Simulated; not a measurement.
# Zr2BiN2: further runs on a relaxed guess

The task, for Zr2BiN2: see whether it has a gap, which orbitals make up the states near it and how charge is shared.

Method: DFT PBE, scalar-relativistic, plane waves, PAW.

1 further run of the same task is left out (set aside as unsound or not needed).

### 1 Starting point

The structure is tetragonal, space group P4/mmm (No. 123). The conventional cell has a = 6.099 Å, b = 6.099 Å, c = 3.990 Å, α = 90.00°, β = 90.00°, γ = 90.00°. Around Zr (site symmetry mmm) lie 2 N at 2.00 Å. Bi (site symmetry 4/mmm) is surrounded by 4 Zr at 3.05 Å. N (site symmetry mmm) is surrounded by 2 Zr at 2.00 Å.

Structure file:

```
CELL_PARAMETERS angstrom
6.09945 0.00000 0.00000
0.00000 6.09945 0.00000
0.00000 0.00000 3.99002
ATOMIC_POSITIONS crystal
Zr 0.50000 0.00000 0.00000
Zr 0.00000 0.50000 0.00000
Bi 0.50000 0.50000 0.00000
N 0.50000 0.00000 0.50000
N 0.00000 0.50000 0.50000
```

It is the end of an earlier relaxation with the same method, from a generated guess; it needn't be the stable form of this composition. At a tolerance of 0.05 Å it has space group P4/mmm (No. 123); it has 29.69 Å³/atom, an uncorrected energy of +0.45 eV/atom over the elements.

### 2 Electronic structure at the relaxed geometry

input.yaml reads:

```yaml
crystal:
  lattice:
    - [6.0994545045, 0.0, 0.0]
    - [0.0, 6.0994545045, 0.0]
    - [0.0, 0.0, 3.9900153491]
  atoms:
    - { symbol: Zr, position: [0.5, 0.0, 0.0] }
    - { symbol: Zr, position: [0.0, 0.5, 0.0] }
    - { symbol: Bi, position: [0.5, 0.5, 0.0] }
    - { symbol: "N", position: [0.5, 0.0, 0.5] }
    - { symbol: "N", position: [0.0, 0.5, 0.5] }
basis:
  ecutwfc: 420
kpoints:
  mp_grid: { grid: [6, 6, 10] }
  band_path:
    path:
      - [[0.0, 0.0, 0.0], [0.0, 0.5, 0.0], [0.5, 0.5, 0.0], [0.0, 0.0, 0.0], [0.0, 0.0, 0.5], [0.0, 0.5, 0.5], [0.5, 0.5, 0.5], [0.0, 0.0, 0.5]]
      - [[0.0, 0.5, 0.0], [0.0, 0.5, 0.5]]
      - [[0.5, 0.5, 0.0], [0.5, 0.5, 0.5]]
    npoints: 14
hamiltonian:
  xc: pbe
scf:
  occupations: { method: gaussian, width: 0.1 }
  n_extra_bands: 12
output:
  forces: true
  stress: true
  eigenvalues: true
  populations: true
  dos: { projected: true, de: 0.02, nscf_kmesh: { grid: [8, 8, 12] } }
  bader: true
  write_density: true
  write_potential: true
  elf: true
  volumetric_format: npy
```

Command:

```sh
> dft run input.yaml --threads 1 --pin off --max-ram 2560MiB --backend cpu --events-out ev --progress --plain --runs-dir out
```

Standard output, shortened:

```text
Warning: RAYON_NUM_THREADS=1 ignored (pool sized by the plan → 1); use --threads N
scf.n_extra_bands = 12 over 25 filled bands (N_el = 49.0): the run solves 37 bands
[...]
Pseudopotentials: kind: paw
Pseudopotential: Zr, paw, valence charge 12, recommended cutoff 420 eV (normal), Zr.paw
Pseudopotential: Bi, paw, valence charge 15, recommended cutoff 420 eV (normal), Bi.paw
Pseudopotential: N, paw, valence charge 5, recommended cutoff 420 eV (normal), N.paw
Functional definition: PBE
[...]
Crystal: 5 atoms, lattice volume = 148.442 Å³
Basis set: ecut = 420 eV, 2921 PW (Γ), exchange–correlation on 90×90×54 points (8 copies of the dense FFT grid, shifted against one another)
Bands: 37, of which v1, the nominal top of the filled ones, is band 25 counted from 1 (24 counted from 0)
Symmetry: 16 space group operations
Space group: P4/mmm (ITA 123), of the structure as read, at distance tolerance 5.3e-5 Å
k-points: 60 of 360
[...]
SCF iter   1: F=—  HF=-21529.999855 eV  |F-HF|=—  |Δ(HF+E_count)|=         —  Δρ=5.85e-3  dr2=6.17e-2  ethr=1.77e-3  ⟨swp⟩=6.3  Hψ=9973  notcnv=0  defer=27
[...]
SCF iter   8: F=-21529.993434 eV  HF=-21529.993434 eV  |F-HF|=1.31e-10  |Δ(HF+E_count)|=   3.26e-8  Δρ=2.46e-6  dr2=1.49e-8  ethr=2.04e-10  ⟨swp⟩=14.4  Hψ=14904  notcnv=0
[...]
NSCF: frozen V_eff on 129 k-points
NSCF: frozen V_eff on 105 k-points
SCF converged after 8 iterations
Free energy (F): -21529.993434 eV
[...]
E sigma→0 (E₀):  -21529.982559 eV
Entropy (-TS):   -0.021750 eV (-4.350 meV/atom)
Fermi energy:    5.990049 eV
[...]
--- Forces (eV/Å), atoms counted from 1 ---
  atom   1  Zr     0.00000000    -0.00000000    -0.00000000
  atom   2  Zr     0.00000000     0.00000000     0.00000000
  atom   3  Bi    -0.00000000    -0.00000000    -0.00000000
  atom   4  N      0.00000000    -0.00000000    -0.00000000
  atom   5  N     -0.00000000     0.00000000     0.00000000
[...]
--- Stress (GPa, compression-positive) ---
        0.040050       0.000000      -0.000000
        0.000000       0.040050      -0.000000
       -0.000000      -0.000000       0.027421
  P = ⅓ Tr σ = 0.0358 GPa (0.358 kbar)
--- Band table (eV; the first three rows and the last of 60) ---
[...]
--- Löwdin populations: 5 sites ---
  site symbol       q [e]
     0     Zr     11.0679
     1     Zr     11.0679
     2     Bi     15.2219
     3      N      5.7234
     4      N      5.7234
  spilling = 0.003988 (of n_electrons = 49.000000)
--- Bader charges: 5 sites ---
  site symbol  charge [e]  shift [e]
     0     Zr      1.8262     0.0021
     1     Zr      1.8262     0.0021
     2     Bi     -0.7689     0.0000
     3      N     -1.4418     0.0021
     4      N     -1.4417     0.0021
  estimated error of the sums over rays = 3.8e-4 e
```

It took 75 s on 1 thread of Intel Xeon Platinum 8488C (Sapphire Rapids), shared host; peak memory 0.75 GiB.

By site:

```tsv
atom	Löwdin electrons	Bader charge (e)	Bader volume (Å³)
Zr1	11.07	+1.83	24.4
Zr2	11.07	+1.83	24.4
Bi3	15.22	-0.77	46.1
N4	5.72	-1.44	25.9
N5	5.72	-1.44	25.9
```

The Löwdin counts miss 0.20 of the 49 electrons, which the atomic orbitals do not span, so they are no charges.

bands.tsv at the labelled points (eV, zero at the Fermi level; the bands nearest the Fermi level):

| point | band 21 | band 22 | band 23 | band 24 | band 25 | band 26 | band 27 | band 28 |
| --- | --- | --- | --- | --- | --- | --- | --- | --- |
| Γ | -0.96 | -0.27 | 0.04 | 0.28 | 0.49 | 0.49 | 1.14 | 1.43 |
| X | -1.08 | -0.02 | 0.06 | 0.23 | 0.36 | 0.62 | 0.74 | 0.78 |
| M | -0.88 | -0.80 | 0.10 | 0.24 | 0.24 | 0.38 | 0.38 | 1.46 |
| Γ | -0.96 | -0.27 | 0.04 | 0.28 | 0.49 | 0.49 | 1.14 | 1.43 |
| Z | -2.56 | -2.56 | -1.65 | -0.93 | -0.93 | -0.29 | 0.02 | 1.28 |
| R | -2.80 | -2.75 | -2.69 | -1.36 | -0.53 | 0.47 | 0.62 | 1.11 |
| A | -2.83 | -2.83 | -2.56 | -2.46 | 0.14 | 0.64 | 0.64 | 1.94 |
| Z | -2.56 | -2.56 | -1.65 | -0.93 | -0.93 | -0.29 | 0.02 | 1.28 |
| X | -1.08 | -0.02 | 0.06 | 0.23 | 0.36 | 0.62 | 0.74 | 0.78 |
| R | -2.80 | -2.75 | -2.69 | -1.36 | -0.53 | 0.47 | 0.62 | 1.11 |
| M | -0.88 | -0.80 | 0.10 | 0.24 | 0.24 | 0.38 | 0.38 | 1.46 |
| A | -2.83 | -2.83 | -2.56 | -2.46 | 0.14 | 0.64 | 0.64 | 1.94 |

Counts of states by energy window (eV from the Fermi level), total and by projection:

```csv
from,to,total,Zr 5s,Zr 4d,Bi 6p,N 2p
-8,-7,0.00,0.00,0.00,0.00,0.00
-7,-6,0.00,0.00,0.00,0.00,0.00
-6,-5,0.00,0.00,0.00,0.00,0.00
-5,-4,0.75,0.03,0.23,0.00,0.46
-4,-3,2.47,0.12,0.73,0.54,0.99
-3,-2,6.33,0.21,1.89,1.31,2.77
-2,-1,4.22,0.10,0.88,0.79,2.26
-1,0,3.17,0.20,0.73,0.71,1.39
0,1,5.31,0.37,3.35,0.78,0.63
1,2,3.67,0.24,2.95,0.20,0.11
2,3,3.79,0.39,2.54,0.24,0.29
3,4,3.08,0.21,1.47,0.36,0.45
4,5,3.54,0.21,1.29,0.28,0.65
```

The solved bands begin to run out at 5.6 eV, so nothing above is shown.

A further 32 or so states lie below the table's range.

Density in a lattice plane of the grid's cell (edges 6.10 and 3.99 Å, at 0.500 of the third edge), which holds Zr and Bi and N.

Ten even steps from '0' (0.04 e/Å³) to '9' (7.83 e/Å³):
```
443100000247874200000134
432000000124542100000023
110000000001110000000001
110000000000000000000001
221000000000000000000012
432000000000000000000023
442000000000000000000024
432000000000000000000023
221000000000000000000012
110000000000000000000001
110000000001110000000001
432000000124542100000023
443100000247874200000134
344200000258985200000244
```
Columns run along the first of these edges and rows up along the second, over one cell in 24 and 14 even steps from the bottom left corner. Atoms in the plane (fractional): Zr at (0.00, 0.00), Bi at (0.50, 0.00), N at (0.00, 0.50).

ELF in the same plane.

Values, 8 rows by 12 columns:
```
0.73 0.72 0.18 0.40 0.46 0.36 0.20 0.36 0.46 0.40 0.18 0.72
0.31 0.22 0.14 0.21 0.40 0.39 0.41 0.39 0.40 0.21 0.14 0.22
0.78 0.81 0.53 0.13 0.17 0.31 0.34 0.31 0.17 0.13 0.53 0.81
0.06 0.71 0.63 0.13 0.07 0.18 0.23 0.18 0.07 0.13 0.63 0.71
0.78 0.81 0.53 0.13 0.17 0.31 0.34 0.31 0.17 0.13 0.53 0.81
0.31 0.22 0.14 0.21 0.40 0.39 0.41 0.39 0.40 0.21 0.14 0.22
0.73 0.72 0.18 0.40 0.46 0.36 0.20 0.36 0.46 0.40 0.18 0.72
0.02 0.75 0.37 0.46 0.47 0.18 0.22 0.18 0.47 0.46 0.37 0.75
```
Columns run along the first of these edges and rows up along the second, over one cell in 12 and 8 even steps from the bottom left corner. Atoms in the plane (fractional): Zr at (0.00, 0.00), Bi at (0.50, 0.00), N at (0.00, 0.50).

Both are smooth fields of the valence electrons: close to the nuclei they are not physical.

The highest ELF values outside the cores: 0.84 in the shell around N, 0.6 Å from N; 0.84 beside N, off the lines to its neighbours, 0.7 Å from N; 0.66 beside Bi, off the lines to its neighbours, 1.5 Å from Bi.

### 3 Variant: symmetry.detect false

input.yaml reads:

```yaml
crystal:
  lattice:
    - [6.0994545045, 0.0, 0.0]
    - [0.0, 6.0994545045, 0.0]
    - [0.0, 0.0, 3.9900153491]
  atoms:
    - { symbol: Zr, position: [0.5, 0.0, 0.0] }
    - { symbol: Zr, position: [0.0, 0.5, 0.0] }
    - { symbol: Bi, position: [0.5, 0.5, 0.0] }
    - { symbol: "N", position: [0.5, 0.0, 0.5] }
    - { symbol: "N", position: [0.0, 0.5, 0.5] }
  symmetry: { detect: false }
basis:
  ecutwfc: 420
kpoints:
  mp_grid: { grid: [6, 6, 10] }
hamiltonian:
  xc: pbe
scf:
  occupations: { method: gaussian, width: 0.1 }
output:
  forces: true
  eigenvalues: true
  stress: true
```

Command:

```sh
> dft run input.yaml --threads 1 --pin off --max-ram 2560MiB --backend cpu --events-out ev --progress --plain --runs-dir out
```

Standard output, shortened:

```text
Warning: RAYON_NUM_THREADS=1 ignored (pool sized by the plan → 1); use --threads N
[...]
[... 5 set-up lines as earlier in the session ...]
[...]
Crystal: 5 atoms, lattice volume = 148.442 Å³
Basis set: ecut = 420 eV, 2921 PW (Γ), exchange–correlation on 90×90×54 points (8 copies of the dense FFT grid, shifted against one another)
Bands: 30, of which v1, the nominal top of the filled ones, is band 25 counted from 1 (24 counted from 0)
Symmetry: 1 space group operations
k-points: 184 of 360 (time reversal used)
[...]
SCF iter   1: F=—  HF=-21529.999744 eV  |F-HF|=—  |Δ(HF+E_count)|=         —  Δρ=5.85e-3  dr2=6.16e-2  ethr=1.77e-3  ⟨swp⟩=5.9  Hψ=24104  notcnv=0
[...]
SCF iter   7: F=-21529.993434 eV  HF=-21529.993434 eV  |F-HF|=7.90e-9  |Δ(HF+E_count)|=   1.01e-6  Δρ=7.17e-6  dr2=9.94e-8  ethr=2.04e-10  ⟨swp⟩=5.8  Hψ=26997  notcnv=0
[...]
SCF converged after 7 iterations
Free energy (F): -21529.993434 eV
[...]
E sigma→0 (E₀):  -21529.982559 eV
Entropy (-TS):   -0.021751 eV (-4.350 meV/atom)
Fermi energy:    5.990062 eV
[...]
--- Forces (eV/Å), atoms counted from 1 ---
  atom   1  Zr     0.00000005    -0.00000016    -0.00000047
  atom   2  Zr     0.00000007     0.00000009    -0.00000022
  atom   3  Bi    -0.00000003     0.00000006    -0.00000011
  atom   4  N      0.00000002    -0.00000001     0.00000052
  atom   5  N     -0.00000000    -0.00000001     0.00000021
[...]
--- Stress (GPa, compression-positive) ---
        0.040350       0.000000      -0.000000
        0.000000       0.040353       0.000000
       -0.000000       0.000000       0.027433
  P = ⅓ Tr σ = 0.0360 GPa (0.360 kbar)
--- Band table (eV; the first three rows and the last of 184) ---
[...]
```

Wall time 51 s (1 thread of Intel Xeon Platinum 8488C (Sapphire Rapids), shared host); peak memory 0.88 GiB.

```tsv
run	ending	energy change	pressure (GPa)	gap (eV)	force (eV/Å)	cycles	time
step 2	converged	0	0.0	0.00	0.00	8	75 s
variant	converged	0.0 meV/atom	0.0	0.00	0.00	7	51 s
```

With the changed use of symmetry the energy agrees within 0.5 meV/atom.

### 4 Summary of results

| quantity | value |
| --- | --- |
| gap | none (metal) |
| states at the Fermi level | 5.03 per eV per cell |
| Bader charges | Zr +1.83, Bi -0.77, N -1.44 e |

What this shows: Bands cross the Fermi level: a metal at this level of theory. Of the projected weight within 0.25 eV of the Fermi level, the largest part is Zr 4d (39 %) and N 2p (32 %). Charge transfer between the atoms is strong (Bader charges up to 1.8 e). These runs have no spin-orbit coupling; with Bi it would split and shift bands. The final runs have no spin polarisation, so no magnetic state was tried and one may lie lower.
